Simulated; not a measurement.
# CH3AlClSb: the cost of one run

Method: RKS PBE0-D4/def2-SVPD; program: unnamed code.

1 further run of the same task is left out (set aside as unsound or not needed).

### 1 Starting geometry

SMILES `[Cl][Sb]1[CH2][AlH]1`, 7 atoms, charge 0, spin multiplicity 1.

Atoms are counted from 1 here; the program's logs count them from 0.

Bond lengths: Cl1–Sb2 2.678 Å, Cl1–Al4 2.330 Å, Sb2–C3 2.267 Å, Sb2–Al4 2.635 Å, C3–Al4 1.953 Å, C3–H5 1.104 Å, C3–H6 1.111 Å, Al4–H7 1.581 Å. Angles: Sb2–Cl1–Al4 63.1°, Cl1–Sb2–C3 78.6°, Cl1–Sb2–Al4 52.0°, C3–Sb2–Al4 46.2°, Sb2–C3–Al4 76.9°, Sb2–C3–H5 114.0°, Sb2–C3–H6 107.0°, Al4–C3–H5 128.3°, Al4–C3–H6 112.7°, H5–C3–H6 111.3°, Cl1–Al4–Sb2 65.0°, Cl1–Al4–C3 94.3°, Cl1–Al4–H7 117.6°, Sb2–Al4–C3 56.9°, Sb2–Al4–H7 147.9°, C3–Al4–H7 145.2°.

Coordinates:

```
atom    x (Å)    y (Å)    z (Å)
 Cl1  -0.6573  -2.1985   0.3793
 Sb2  -1.6261  -0.1608  -1.0638
  C3  -0.2291   0.9221   0.3561
 Al4   0.8609  -0.5638  -0.2909
  H5  -0.6457   1.0762   1.3668
  H6   0.0359   1.8885  -0.1234
  H7   2.3227  -1.0319  -0.6698
```

### 2 Relaxation

File input.yaml:

```yaml
crystal:
  periodic: [false, false, false]
  atoms:
    - { symbol: Cl, position_ang: [-0.657327, -2.198483, 0.379336] }
    - { symbol: Sb, position_ang: [-1.626066, -0.160755, -1.063814] }
    - { symbol: C, position_ang: [-0.229094, 0.922107, 0.356118] }
    - { symbol: Al, position_ang: [0.860938, -0.563761, -0.290929] }
    - { symbol: H, position_ang: [-0.645704, 1.076166, 1.366764] }
    - { symbol: H, position_ang: [0.035896, 1.888517, -0.123424] }
    - { symbol: H, position_ang: [2.322656, -1.031891, -0.669752] }
basis:
  gaussian: { orbitals: def2-SVPD }
hamiltonian:
  xc: pbe0
  dispersion: d4
output:
  forces: true
relax:
  f_tol: 0.003
  max_steps: 120
```

On the command line:

```console
dft run input.yaml --threads 1 --pin off --max-ram 2560MiB --backend cpu --events-out ev --progress --plain --runs-dir out
```

What time and memory should one allow on 1 thread of Intel Xeon at 2.50GHz (Skylake/Cascade Lake), shared host?

About 1.8 min, with a peak of 0.35 GiB.
